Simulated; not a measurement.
# SiIrRu3: one candidate of a structure search, part 2 of 2

Aim: relax a trial structure of SiIrRu3 and see where it ends.

DFT PBE, scalar-relativistic, plane waves, PAW.

### 4 Spin check on a coarse mesh

The input, input.yaml:

```yaml
crystal:
  lattice:
    - [4.3023156643, 0.0, 0.0]
    - [0.0, 4.3023156643, 0.0]
    - [0.0, 0.0, 4.3023156643]
  atoms:
    - { symbol: Si, position: [0.5, 0.5, 0.5] }
    - { symbol: Ru, position: [0.5, 0.5, 0.0], spin: 1.0 }
    - { symbol: Ru, position: [0.0, 0.5, 0.5], spin: 1.0 }
    - { symbol: Ru, position: [0.5, 0.0, 0.5], spin: 1.0 }
    - { symbol: Ir, position: [0.0, 0.0, 0.0], spin: 1.0 }
basis:
  ecutwfc: 420
kpoints:
  mp_grid: { grid: [4, 4, 4] }
hamiltonian:
  xc: pbe
scf:
  occupations: { method: gaussian, width: 0.1 }
  lower_state_search: "off"
output:
  forces: true
  stress: true
  eigenvalues: true
  populations: true
magnetization:
  spin_polarized: true
```

Started as:

```sh
dft run input.yaml --threads 1 --pin off --max-ram 2560MiB --backend cpu --events-out ev --progress --plain --runs-dir out
```

The program printed (excerpt; [...] marks lines left out):

```text
[...]
SCF converged after 17 iterations
Magnetization: 0.8146 μB (34.9073 up, 34.0927 down)
Absolute magnetization: 0.8359 μB (∫|ρ↑−ρ↓|, with the PAW one-centre terms)
Spin contamination: 0.0076 ħ² per cell (⟨S²⟩ above its minimum at these occupations)
Per-site moments (μB) at R_I (Å): [(-0.003801319987367052, 0.8873526057618751), (0.17568551938589885, 0.8873526057618751), (0.1756855193858986, 0.8873526057618751), (0.17568551938589966, 0.8873526057618751), (0.16074316725694174, 1.25490608967555)]
Free energy (F): -30202.167931 eV
[...]
E sigma→0 (E₀):  -30202.148641 eV
Entropy (-TS):   -0.038579 eV (-7.716 meV/atom)
Fermi energy:    17.304695 eV
[...]
--- Forces (eV/Å), atoms counted from 1 ---
  atom   1  Si     0.00000000    -0.00000000     0.00000000
  atom   2  Ru     0.00000000     0.00000000    -0.00000000
  atom   3  Ru     0.00000000     0.00000000    -0.00000000
  atom   4  Ru     0.00000000    -0.00000000     0.00000000
  atom   5  Ir    -0.00000000    -0.00000000     0.00000000
[...]
--- Stress (GPa, compression-positive) ---
        0.223509       0.000000       0.000000
        0.000000       0.223509       0.000000
        0.000000       0.000000       0.223509
  P = ⅓ Tr σ = 0.2235 GPa (2.235 kbar)
--- Band table (eV; the first three rows and the last of 20) ---
[...]
--- Löwdin populations: 5 sites ---
  site symbol       q [e]    m [muB]
     0     Si      3.8142    -0.0145
     1     Ru     15.9871     0.2223
     2     Ru     15.9871     0.2223
     3     Ru     15.9871     0.2223
     4     Ir     16.6704     0.1663
  spilling = 0.008031 (of n_electrons = 69.000000)
```

Wall time 5.2 s (1 thread of Intel Xeon Platinum 8488C (Sapphire Rapids), shared host); peak memory 0.43 GiB.

Site by site:

```tsv
atom	moment in the atom's sphere (μB)	Löwdin electrons
Si1	0.00	3.81
Ru2	0.18	15.99
Ru3	0.18	15.99
Ru4	0.18	15.99
Ir5	0.16	16.67
```

The Löwdin counts miss 0.55 of the 69 electrons, which the atomic orbitals do not span, so they are no charges.

The same cell is solved with trial moments on Ir and Ru. The largest site moment that stays is 0.18 μB and the cell's total 0.81 μB. The workflow keeps spin only above 0.25 μB on a site, so the next run goes without spin, although a moment survived, so a magnetic state may lie a little lower.

### 5 Relaxation on the finer mesh

The end of the coarse run is made exact in the group found at a tolerance of 0.06 Å and reduced to its primitive cell.

The input, input.yaml:

```yaml
crystal:
  lattice:
    - [4.3023156643, 0.0, 0.0]
    - [0.0, 4.3023156643, 0.0]
    - [0.0, 0.0, 4.3023156643]
  atoms:
    - { symbol: Si, position: [0.5, 0.5, 0.5] }
    - { symbol: Ru, position: [0.5, 0.5, 0.0] }
    - { symbol: Ru, position: [0.0, 0.5, 0.5] }
    - { symbol: Ru, position: [0.5, 0.0, 0.5] }
    - { symbol: Ir, position: [0.0, 0.0, 0.0] }
basis:
  ecutwfc: 420
kpoints:
  mp_grid: { grid: [10, 10, 10] }
hamiltonian:
  xc: pbe
scf:
  occupations: { method: gaussian, width: 0.1 }
output:
  forces: true
  stress: true
  eigenvalues: true
relax:
  adjacent_minimum: "off"
  f_tol: 0.01
  max_steps: 80
  cell: { stress_tol: 0.05 }
```

Started as:

```sh
dft run input.yaml --threads 1 --pin off --max-ram 2560MiB --backend cpu --events-out ev --progress --plain --runs-dir out
```

The program printed (excerpt; [...] marks lines left out):

```text
Warning: RAYON_NUM_THREADS=1 ignored (pool sized by the plan → 1); use --threads N
[...]
Pseudopotentials: kind: paw
Pseudopotential: Si, paw, valence charge 4, recommended cutoff 420 eV (normal), Si.paw
Pseudopotential: Ru, paw, valence charge 16, recommended cutoff 420 eV (normal), Ru.paw
Pseudopotential: Ir, paw, valence charge 17, recommended cutoff 420 eV (normal), Ir.paw
Functional definition: PBE
[...]
Crystal: 5 atoms, lattice volume = 79.636 Å³
Basis set: ecut = 420 eV, 1551 PW (Γ), exchange–correlation on 60×60×60 points (8 copies of the dense FFT grid, shifted against one another)
Bands: 42, of which v1, the nominal top of the filled ones, is band 35 counted from 1 (34 counted from 0)
Symmetry: 48 space group operations
Space group: Pm-3m (ITA 221), of the structure as read, at distance tolerance 4.3e-5 Å
k-points: 56 of 1000
[...]
        0.000226      -0.000000       0.000000
       -0.000000       0.000226      -0.000000
        0.000000      -0.000000       0.000226
  P = ⅓ Tr σ = 0.0002 GPa (0.002 kbar)
--- Band table (eV; the first three rows and the last of 56) ---
[...]
--- Relaxed structure (3 steps of the walk, 3 accepted, 1 SCFs on fresh bases) ---
  F+E_penalty+E_count = -30202.27974009 eV   max|allowed force component| = 2.456e-29 eV/Å   (the final SCF, on the basis selected at the relaxed cell)
  cell:  # Å, volume = 79.4198 Å³
    - [4.298428116848186, -1.0913603018194334e-33, 6.419766481290786e-35]
    - [-1.0913603018194334e-33, 4.298428116848186, -3.209883240645393e-35]
    - [6.419766481290786e-35, -3.209883240645393e-35, 4.298428116848186]
  atoms:
    - { symbol: Si, position: [0.5, 0.5, 0.5] }
    - { symbol: Ru, position: [0.5, 0.5, 2.965387251070838e-37] }
    - { symbol: Ru, position: [1.7486313026427637e-37, 0.5, 0.5] }
    - { symbol: Ru, position: [0.5, 1.2677576943027132e-37, 0.5] }
    - { symbol: Ir, position: [2.3315084030611158e-37, -9.908910716612037e-38, -4.954455358195754e-38] }
```

It took 28 s on 1 thread of Intel Xeon Platinum 8488C (Sapphire Rapids), shared host; peak memory 0.52 GiB.

Step by step:

```
step  E - E(step 1) (eV/cell)  largest force component (eV/Å)  pressure (GPa)  volume (Å³)
   1                   0.0000                          0.0000           -0.51        79.64
   2                  -0.0004                          0.0000            0.11        79.37
   3                  -0.0004                          0.0000            0.00        79.42
   4                  -0.0003                          0.0000            0.00        79.42
```

Step 1 is the start. Step 4 repeats the geometry before it on a plane-wave basis chosen anew for that cell, so its energy need not be comparable with the rows above.

|  | before | after | change |
| --- | --- | --- | --- |
| a (Å) | 4.302 | 4.298 | -0.1 % |
| b (Å) | 4.302 | 4.298 | -0.1 % |
| c (Å) | 4.302 | 4.298 | -0.1 % |
| volume (Å³/atom) | 15.93 | 15.88 | -0.3 % |
| shortest distance (Å) | 2.151 | 2.149 | -0.1 % |
| space group (0.01 Å) | Pm-3m | Pm-3m | same |

Forces and stress were held to the start's 48 operations: a distortion of lower symmetry was not tested.

### 6 Changing settings: dispersion d3bjatm, accuracy medium, ecutwfc left out

The input, input.yaml:

```yaml
crystal:
  lattice:
    - [4.2984281168, 0.0, 0.0]
    - [0.0, 4.2984281168, 0.0]
    - [0.0, 0.0, 4.2984281168]
  atoms:
    - { symbol: Si, position: [0.5, 0.5, 0.5] }
    - { symbol: Ru, position: [0.5, 0.5, 0.0] }
    - { symbol: Ru, position: [0.0, 0.5, 0.5] }
    - { symbol: Ru, position: [0.5, 0.0, 0.5] }
    - { symbol: Ir, position: [0.0, 0.0, 0.0] }
kpoints:
  mp_grid: { grid: [10, 10, 10] }
hamiltonian:
  xc: pbe
  dispersion: d3bjatm
scf:
  occupations: { method: gaussian, width: 0.1 }
output:
  forces: true
  eigenvalues: true
  stress: true
accuracy: medium
```

Started as:

```sh
dft run input.yaml --threads 1 --pin off --max-ram 2560MiB --backend cpu --events-out ev --progress --plain --runs-dir out
```

The program printed (excerpt; [...] marks lines left out):

```text
Warning: RAYON_NUM_THREADS=1 ignored (pool sized by the plan → 1); use --threads N
[...]
Pseudopotentials: kind: paw
Pseudopotential: Si, paw, valence charge 4, recommended cutoff 420 eV (normal), Si.paw
Pseudopotential: Ru, paw, valence charge 16, recommended cutoff 420 eV (normal), Ru.paw
Pseudopotential: Ir, paw, valence charge 17, recommended cutoff 420 eV (normal), Ir.paw
Functional definition: PBE
[...]
Crystal: 5 atoms, lattice volume = 79.420 Å³
Basis set: ecut = 420 eV, 1551 PW (Γ), exchange–correlation on 60×60×60 points (8 copies of the dense FFT grid, shifted against one another)
Bands: 42, of which v1, the nominal top of the filled ones, is band 35 counted from 1 (34 counted from 0)
Symmetry: 48 space group operations
Space group: Pm-3m (ITA 221), of the structure as read, at distance tolerance 4.3e-5 Å
k-points: 56 of 1000
[...]
SCF iter   1: F=—  HF=-30204.633590 eV  |F-HF|=—  |Δ(HF+E_count)|=         —  Δρ=8.44e-3  dr2=2.19e-2  ethr=1.77e-3  ⟨swp⟩=5.7  Hψ=8741  notcnv=0
[...]
SCF iter   6: F=-30204.629974 eV  HF=-30204.629974 eV  |F-HF|=1.11e-8  |Δ(HF+E_count)|=   1.81e-7  Δρ=8.62e-6  dr2=3.82e-8  ethr=1.45e-10  ⟨swp⟩=6.9  Hψ=10764  notcnv=0
[...]
SCF converged after 6 iterations
Free energy (F): -30204.629974 eV
[...]
E sigma→0 (E₀):  -30204.611413 eV
Entropy (-TS):   -0.037121 eV (-7.424 meV/atom)
Fermi energy:    17.359040 eV
[...]
--- Forces (eV/Å), atoms counted from 1 ---
  atom   1  Si     0.00000000    -0.00000000     0.00000000
  atom   2  Ru     0.00000000    -0.00000000     0.00000000
  atom   3  Ru     0.00000000     0.00000000     0.00000000
  atom   4  Ru     0.00000000    -0.00000000    -0.00000000
  atom   5  Ir     0.00000000    -0.00000000    -0.00000000
[...]
--- Stress (GPa, compression-positive) ---
       -4.430143       0.000000       0.000000
       -0.000000      -4.430143      -0.000000
        0.000000       0.000000      -4.430143
  P = ⅓ Tr σ = -4.4301 GPa (-44.301 kbar)
--- Band table (eV; the first three rows and the last of 56) ---
[...]
```

Run time: 5.7 s. Hardware: 1 thread of Intel Xeon Platinum 8488C (Sapphire Rapids), shared host; peak memory 0.5 GiB.

```tsv
run	ending	energy change	pressure (GPa)	gap (eV)	force (eV/Å)	cycles	time
step 5	converged	0	0.0	0.00	0.00	-	28 s
variant	converged	-470.0 meV/atom (offset of the dispersion model)	-4.4	0.00	0.00	6	5.7 s
```

Changing the dispersion term moves the energy by -470.0 meV/atom, and the pressure goes from 0.0 to -4.4 GPa. The dispersion term adds attraction between atoms and pulls the pressure down.

### 7 What came out

This closing draws on all 2 parts. Changes of volume or cell count from the first structure of part 1.

| quantity | value |
| --- | --- |
| symmetry at the end (tolerance 0.05 Å) | space group Pm-3m (No. 221) |
| conventional cell | a = 4.298 Å, b = 4.298 Å, c = 4.298 Å, α = 90.00°, β = 90.00°, γ = 90.00° |
| volume | 15.88 Å³/atom |
| energy over the elements | +0.99 eV/atom |
| gap on the mesh | none (metal) |

The space group Pm-3m (No. 221) is kept, and the volume per atom grows by 34.5 % from the first guess. With a positive formation energy it can't be a ground state. No finished test with a distortion of lower symmetry is shown, so the end may be a saddle point. The runs treat Ir without spin-orbit coupling. Other magnetic orders were not searched.
